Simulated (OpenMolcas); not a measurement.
# Mn²⁺ among point charges: CASSCF and CASPT2 levels and susceptibility, part 2 of 2

How does a field of 4 point charges split the states of Mn²⁺, and what χT follows?

OpenMolcas 26.06; ANO-RCC-VDZP, DKH2, active space 5 electrons in 5 orbitals (3d), orbitals: per spin and parity. Surroundings: 4 point charges of -2 e arranged as a square (D4h), 1.96 Å from the ion. The steps go on from the part before.

### 6 RASSI: spin-orbit coupling between the states

a.inp

```
&RASSI
NrOfJobIphs=3 1 24 75
1
1 2 3 4 5 6 7 8 9 10 11 12 13 14 15 16 17 18 19 20 21 22 23 24
1 2 3 4 5 6 7 8 9 10 11 12 13 14 15 16 17 18 19 20 21 22 23 24 25 26 27
28 29 30 31 32 33 34 35 36 37 38 39 40 41 42 43 44 45 46 47 48 49 50 51
52 53 54 55 56 57 58 59 60 61 62 63 64 65 66 67 68 69 70 71 72 73 74 75
IphNames
JOB001
JOB002
JOB003
EJob
SpinOrbit
DIPRint=1.0
SOCoupling=1000.0
Subsets=2
Property=9
'ANGMOM' 1 'ANGMOM' 2 'ANGMOM' 3 'MLTPL  1' 1 'MLTPL  1' 2 'MLTPL  1' 3
'AMFI' 1 'AMFI' 2 'AMFI' 3
SOProperty=3
'ANGMOM' 1 'ANGMOM' 2 'ANGMOM' 3
```

On the command line:

```bash
$ OMP_NUM_THREADS=1 MOLCAS_MEM=1689 MOLCAS_PROJECT=a pymolcas a.inp > a.log
```

Output:

```text
SPIN-FREE ENERGIES:
  (Shifted by EMIN (a.u.) =      -1160.9601314568)

 SF State       Relative EMIN(au)   Rel lowest level(eV)    D:o, cm**(-1)      L_eff

     1             0.0000000000        0.0000000000              0.0000         0.0
     2             0.0848426945        2.3086873302          18620.8191         3.2
     3             0.1003458388        2.7305493774          22023.3660         3.3
     4             0.1062682890        2.8917074584          23323.1936         3.3
     5             0.1062682890        2.8917074584          23323.1936         3.3
     6             0.1218847561        3.3166531771          26750.6119         2.8
     7             0.1218847561        3.3166531771          26750.6119         2.8
     8             0.1269607951        3.4547792340          27864.6737         3.3
     9             0.1269607951        3.4547792340          27864.6737         3.3
    10             0.1298256882        3.5327369455          28493.4451         3.4
    11             0.1330181869        3.6196092610          29194.1175         3.7
    12             0.1436675346        3.9093927745          31531.3792         4.0
    13             0.1584797563        4.3124538614          34782.2861         3.0
    14             0.1592120189        4.3323797409          34942.9992         2.9
    26             0.1633453303        4.4448528734          35850.1561         5.0
    27             0.1634210880        4.4469143471          35866.7831         5.0
    28             0.1712638657        4.6603271987          37588.0738         5.1
    29             0.1712638657        4.6603271987          37588.0738         5.1
    30             0.1725921868        4.6964726591          37879.6066         5.0
    31             0.1725921868        4.6964726591          37879.6066         5.0
    32             0.1727266877        4.7001326148          37909.1261         4.4
    15             0.1730831600        4.7098327202          37987.3627         2.1
    33             0.1746876211        4.7534923303          38339.5012         4.9
    34             0.1776673924        4.8345760370          38993.4854         5.4
    35             0.1793820491        4.8812342244          39369.8091         4.8
    36             0.1793820491        4.8812342244          39369.8091         4.8
    16             0.1799199039        4.8958699972          39487.8546         2.1
    37             0.1855896847        5.0501525938          40732.2276         3.6
    38             0.1893288784        5.1519012368          41552.8858         5.1
    39             0.1896874948        5.1616596873          41631.5930         4.5
    40             0.1900817192        5.1723870790          41718.1152         4.1
    41             0.1900817192        5.1723870790          41718.1152         4.1
    42             0.1944377283        5.2909201265          42674.1487         4.1
    43             0.1944377283        5.2909201265          42674.1487         4.1
    44             0.1968027580        5.3552758627          43193.2128         5.5
    45             0.1969832638        5.3601876750          43232.8292         2.9
    46             0.1971774024        5.3654704548          43275.4377         5.2
    47             0.2003817104        5.4526641180          43978.7020         4.7
    48             0.2027008788        5.5157719055          44487.7007         4.5
    49             0.2027008788        5.5157719055          44487.7007         4.5
Eigenvalues of complex Hamiltonian:
   -----------------------------------
  (Shifted by EMIN (a.u.) =      -1160.9601314568)

 SO State       Relative EMIN(au)   Rel lowest level(eV)    D:o, cm**(-1)     J-value

     1            -0.0000739156        0.0000000000              0.0000         2.5
     2            -0.0000739156        0.0000000000              0.0000         2.5
     3            -0.0000710326        0.0000784522              0.6328         2.1
     4            -0.0000710326        0.0000784522              0.6328         2.1
     5            -0.0000652795        0.0002350009              1.8954         1.2
     6            -0.0000652795        0.0002350009              1.8954         1.2
     7             0.0846171213        2.3045605186          18587.5341         2.8
     8             0.0846171213        2.3045605186          18587.5341         2.8
     9             0.0846947527        2.3066729764          18604.5722         3.2
    10             0.0846947527        2.3066729764          18604.5722         3.2
    11             0.1002271435        2.7293308612          22013.5380         3.2
    12             0.1002271435        2.7293308612          22013.5380         3.2
    13             0.1003998433        2.7340302621          22051.4412         2.9
    14             0.1003998433        2.7340302621          22051.4412         2.9
    15             0.1059290872        2.8844886542          23264.9700         2.5
    16             0.1059290872        2.8844886542          23264.9700         2.5
    17             0.1061556368        2.8906533833          23314.6919         2.8
    18             0.1061556368        2.8906533833          23314.6919         2.8
    19             0.1062779680        2.8939821834          23341.5405         2.8
    20             0.1062779680        2.8939821834          23341.5405         2.8
    21             0.1063139073        2.8949601410          23349.4282         2.5
    22             0.1063139073        2.8949601410          23349.4282         2.5
    23             0.1211884975        3.2997183618          26614.0234         2.7
    24             0.1211884975        3.2997183618          26614.0234         2.7
    25             0.1215695673        3.3100877982          26697.6586         3.1
    26             0.1215695673        3.3100877982          26697.6586         3.1
    27             0.1220140142        3.3221818136          26795.2034         3.1
    28             0.1220140142        3.3221818136          26795.2034         3.1
    29             0.1225149060        3.3358117743          26905.1364         2.8
    30             0.1225149060        3.3358117743          26905.1364         2.8
    31             0.1257969641        3.4251211249          27625.4649         3.2
    32             0.1257969641        3.4251211249          27625.4649         3.2
    33             0.1264992681        3.4442317917          27779.6028         3.4
    34             0.1264992681        3.4442317917          27779.6028         3.4
    35             0.1272725019        3.4652725558          27949.3081         3.3
    36             0.1272725019        3.4652725558          27949.3081         3.3
    37             0.1281191025        3.4883097312          28135.1154         3.1
    38             0.1281191025        3.4883097312          28135.1154         3.1
    39             0.1297386627        3.5323802094          28490.5678         1.8
    40             0.1297386627        3.5323802094          28490.5678         1.8
    41             0.1298105085        3.5343352317          28506.3361         2.2
Weights of the five most important spin-orbit-free states for each spin-orbit state.

 SO State  Total energy (au)           Spin-free states, spin, and weights
 -------------------------------------------------------------------------------------------------------
    1        -0.000074       1 2.5  0.9995   16 1.5  0.0002   10 1.5  0.0001    7 1.5  0.0000    6 1.5  0.0000
    2        -0.000074       1 2.5  0.9995   16 1.5  0.0002   10 1.5  0.0001    7 1.5  0.0000    6 1.5  0.0000
    3        -0.000071       1 2.5  0.9995   16 1.5  0.0001   10 1.5  0.0001    6 1.5  0.0001    7 1.5  0.0001
    4        -0.000071       1 2.5  0.9995   16 1.5  0.0001   10 1.5  0.0001    6 1.5  0.0001    7 1.5  0.0001
    5        -0.000065       1 2.5  0.9995    7 1.5  0.0001    6 1.5  0.0001    5 1.5  0.0001    4 1.5  0.0001
    6        -0.000065       1 2.5  0.9995    7 1.5  0.0001    6 1.5  0.0001    4 1.5  0.0001    5 1.5  0.0001
    7         0.084617       2 1.5  0.9891    3 1.5  0.0088    4 1.5  0.0007    5 1.5  0.0007    6 1.5  0.0001
    8         0.084617       2 1.5  0.9891    3 1.5  0.0088    4 1.5  0.0007    5 1.5  0.0007    7 1.5  0.0001
    9         0.084695       2 1.5  0.9951    5 1.5  0.0016    4 1.5  0.0016    3 1.5  0.0010    6 1.5  0.0002
   10         0.084695       2 1.5  0.9951    5 1.5  0.0016    4 1.5  0.0016    3 1.5  0.0010    7 1.5  0.0002
   11         0.100227       3 1.5  0.9952    6 1.5  0.0012    7 1.5  0.0012    2 1.5  0.0010   32 0.5  0.0004
   12         0.100227       3 1.5  0.9952    6 1.5  0.0012    7 1.5  0.0012    2 1.5  0.0010   32 0.5  0.0004
```

These steps took 20 s in all on 1 thread of Arm Neoverse V2, shared host.

States without spin-orbit coupling:

```csv
state,degeneracy,E (cm-1),free-ion L (%)
6A1,1,0,S (100)
4B1,1,18621,G (43)
4B2,1,22023,G (49)
4E,2,23323,G (56)
4E,2,26751,G (46)
4E,2,27865,G (63)
4A2,1,28493,G (73)
4A1,1,29194,G (94)
4A1,1,31531,G (100)
4B1,1,34782,D (52)
4B2,1,34943,D (56)
2A1,1,35850,I (41)
2A2,1,35867,I (38)
2E,2,37588,I (57)
2E,2,37880,I (49)
2B1,1,37909,I (27)
4A1,1,37987,D (94)
2B2,1,38340,I (54)
2A1,1,38993,I (74)
2E,2,39370,I (49)
4A2,1,39488,P (73)
2A2,1,40732,F (72)
2B1,1,41553,I (66)
2B2,1,41632,I (45)
```

With spin-orbit coupling:

```
E (cm-1)  Degeneracy  Label  2S+1                g
     0.0           2   E1/2     6   2.00 6.01 6.01
     0.6           2   E3/2     6   0.00 0.00 6.01
     1.9           2   E3/2     6  0.00 0.00 10.01
   18588           2   E1/2     4   0.00 0.00 5.26
   18605           2   E3/2     4   1.75 4.14 4.14
   22014           2   E3/2     4   2.25 4.08 4.08
   22051           2   E1/2     4   0.00 0.00 6.75
   23265           2   E1/2     4   0.48 0.48 8.89
   23315           2   E1/2     4   0.43 0.43 5.27
   23342           2   E3/2     4   0.77 0.77 1.68
   23349           2   E3/2     4   0.57 0.57 2.03
   26614           2   E1/2     4   0.02 0.02 5.15
   26698           2   E1/2     4   0.09 0.09 0.91
   26795           2   E3/2     4   0.02 0.02 3.28
   26905           2   E3/2     4   0.01 0.01 7.44
   27625           2   E1/2     4   0.10 0.10 5.89
   27780           2   E1/2     4   0.25 0.25 1.73
   27949           2   E3/2     4   0.08 0.08 2.42
   28135           2   E3/2     4   0.06 0.06 6.55
   28491           2   E3/2     4   0.00 0.00 5.90
   28506           2   E1/2     4   1.96 3.96 3.96
   29193           2   E1/2     4   2.00 4.32 4.32
   29201           2   E3/2     4   0.00 0.00 6.01
   31529           2   E3/2     4   0.00 0.00 6.12
```

The table of states holds 24 of 76 computed; the rest, higher up, is left out. Principal g values are given for doublets only; a zero marks a field direction without first-order Zeeman splitting.

Powder χT (cm³ K/mol): 4.32 at 2 K, 4.37 at 5 K, 4.38 at 10 K, 4.39 at 20 K, 4.39 at 50 K, 4.39 at 100 K, 4.39 at 150 K, 4.39 at 200 K, 4.39 at 250 K, 4.39 at 300 K.

Orbitals of the lowest block (energies include the constant potential of the surroundings):

```csv
shell,space,energy (hartree),mean occupation,⟨r²⟩ (bohr²)
1s,inactive,-241.0358,2.000,0.00495
2s,inactive,-28.0814,2.000,0.0910
2p,inactive,-23.4402,6.000,0.0745
3s,inactive,-2.4305,2.000,0.839
3p,inactive,-1.0427,6.000,0.967
3d,RAS2,,5.000,1.82
```

### 7 CASPT2: IPEA 0.25, imaginary shift 0.1 (closed shells correlated: 3s 3p)

a.inp

```
>>> COPY JOB001 $Project.JobIph
&CASPT2
Multistate=1 1
Frozen=2 3
IPEA=0.25
Imaginary=0.1
MaxIter=60
WThr=0.0 0.3 0.05
PrWF=0.5
NoMix
>>> COPY JOB002 $Project.JobIph
&CASPT2
Multistate=24 1 2 3 4 5 6 7 8 9 10 11 12 13 14 15 16 17 18 19 20 21 22
23 24
NoMult
Frozen=2 3
IPEA=0.25
Imaginary=0.1
MaxIter=60
WThr=0.0 0.3 0.05
PrWF=0.5
NoMix
>>> COPY JOB003 $Project.JobIph
&CASPT2
Multistate=75 1 2 3 4 5 6 7 8 9 10 11 12 13 14 15 16 17 18 19 20 21 22
23 24 25 26 27 28 29 30 31 32 33 34 35 36 37 38 39 40 41 42 43 44 45 46
47 48 49 50 51 52 53 54 55 56 57 58 59 60 61 62 63 64 65 66 67 68 69 70
71 72 73 74 75
NoMult
Frozen=2 3
IPEA=0.25
Imaginary=0.1
MaxIter=60
WThr=0.0 0.3 0.05
PrWF=0.5
NoMix
```

On the command line:

```bash
$ OMP_NUM_THREADS=1 MOLCAS_MEM=1689 MOLCAS_PROJECT=a pymolcas a.inp > a.log
```

Output, shortened:

```text
[...]
      Active orbitals                            5   0
[...]
      E2 (Variational):          -0.3148352986
      Total energy:           -1161.2749667554
[...]
::    CASPT2 Root  1     Total energy:  -1161.27496676
[...]
::    CASPT2 Root  1     Total energy:  -1161.22970985
[...]
::    CASPT2 Root 27     Total energy:  -1161.09460316
::    CASPT2 Root 28     Total energy:  -1161.09460316
::    CASPT2 Root 29     Total energy:  -1161.06343227
::    CASPT2 Root 30     Total energy:  -1161.08043239
```

This run took 5.9 s in all on 1 thread of Arm Neoverse V2, shared host.

SS-CASPT2: lowest energy less the reference's lowest, -0.3148 hartree; reference weights 0.879 to 0.948.

States without spin-orbit coupling:

```csv
state,degeneracy,E (cm-1),free-ion L (%)
6A1,1,0,S (100)
4B1,1,9933,G (43)
4B2,1,15037,G (49)
4E,2,19227,G (56)
4E,2,20732,G (46)
4E,2,23960,G (63)
4A1,1,25615,G (94)
4A2,1,25924,G (73)
2A1,1,26300,I (41)
2A2,1,26502,I (38)
2B1,1,28027,I (27)
2E,2,28831,I (57)
4A1,1,29104,G (100)
2B2,1,29274,I (54)
4B2,1,29713,D (56)
4B1,1,29718,D (52)
2E,2,30874,I (49)
2E,2,30982,I (49)
2A2,1,31047,F (72)
2A1,1,32575,I (74)
2A1,1,32963,D (52)
2B2,1,33179,I (45)
4A1,1,33738,D (94)
2B1,1,33832,I (66)
```

With spin-orbit coupling:

```
E (cm-1)  Degeneracy  Label  2S+1                g
       0           2   E1/2     6   2.00 6.01 6.01
       0           2   E3/2     6   0.01 0.01 6.01
       1           2   E3/2     6  0.01 0.01 10.01
    9920           2   E1/2     4   0.00 0.00 5.50
    9930           2   E3/2     4   1.83 4.06 4.06
   15030           2   E3/2     4   2.17 4.04 4.04
   15060           2   E1/2     4   0.00 0.00 6.51
   19160           2   E1/2     4   0.51 0.51 8.62
   19210           2   E1/2     4   0.48 0.48 5.19
   19240           2   E3/2     4   1.78 3.05 3.05
   19250           2   E3/2     4   1.84 3.16 3.16
   20600           2   E1/2     4   0.13 0.13 5.33
   20680           2   E1/2     4   0.19 0.19 0.97
   20780           2   E3/2     4   0.01 0.01 3.32
   20900           2   E3/2     4   0.01 0.01 7.54
   23710           2   E1/2     4   0.15 0.15 5.96
   23870           2   E1/2     4   0.30 0.30 1.75
   24040           2   E3/2     4   0.02 0.02 2.43
   24230           2   E3/2     4   0.09 0.09 6.60
   25610           2   E1/2     4   1.96 4.22 4.22
   25610           2   E3/2     4   0.00 0.00 5.97
   25910           2   E1/2     4   1.71 3.80 3.80
   25910           2   E3/2     4   0.00 0.00 5.96
   26190           2   E1/2     2   1.20 1.20 3.95
```

Powder χT (cm³ K/mol): 4.36 at 2 K, 4.38 at 5 K, 4.38 at 10 K, 4.39 at 20 K, 4.39 at 50 K, 4.39 at 100 K, 4.39 at 150 K, 4.39 at 200 K, 4.39 at 250 K, 4.39 at 300 K.

### 8 The methods side by side

A. CASSCF
B. SS-CASPT2, IPEA 0.25, imaginary shift 0.1 (closed shells correlated: 3s 3p)

```csv
method,ground state,first gap with spin-orbit (cm-1),χT at 300 K
A,6A1,0.6,4.39
B,6A1,0.4,4.39
```

### 9 Results

This closing draws on all 2 parts.

| quantity | value |
| --- | --- |
| method | SS-CASPT2, IPEA 0.25, imaginary shift 0.1 (closed shells correlated: 3s 3p) |
| spin-free ground state | 6A1, 1-fold in its orbital part |
| lowest level | 2-fold E1/2, g = 2.00, 6.01, 6.01 |
| next level | 0.4 cm⁻¹ |
| χT at 300 K | 4.39 cm³ K/mol |
| effective moment at 300 K | 5.92 μB |

Cost by method:

```csv
method,time of its own steps,time with the reference
A. CASSCF,20 s,20 s
"B. SS-CASPT2, IPEA 0.25, imaginary shift 0.1, +3s 3p",5.9 s,26 s
```

Times are of one thread on a shared host.

The spin-free ground state (6A1) comes to 100 % from free-ion S terms and keeps the highest spin of the shell. χT at 300 K is 4.39, against 4.39 cm³ K/mol for the spin alone, as a half-filled shell (L = 0) has no orbital moment. An active space of the d shell alone favours high spin; real ions in strong fields can be low spin. The field of point charges can differ much from that of real complexes. With metal d orbitals alone active, the gaps between spin states are rough; where two lie within a few thousand cm-1, their order is open. This is an electrostatic model: the charges have no orbitals.
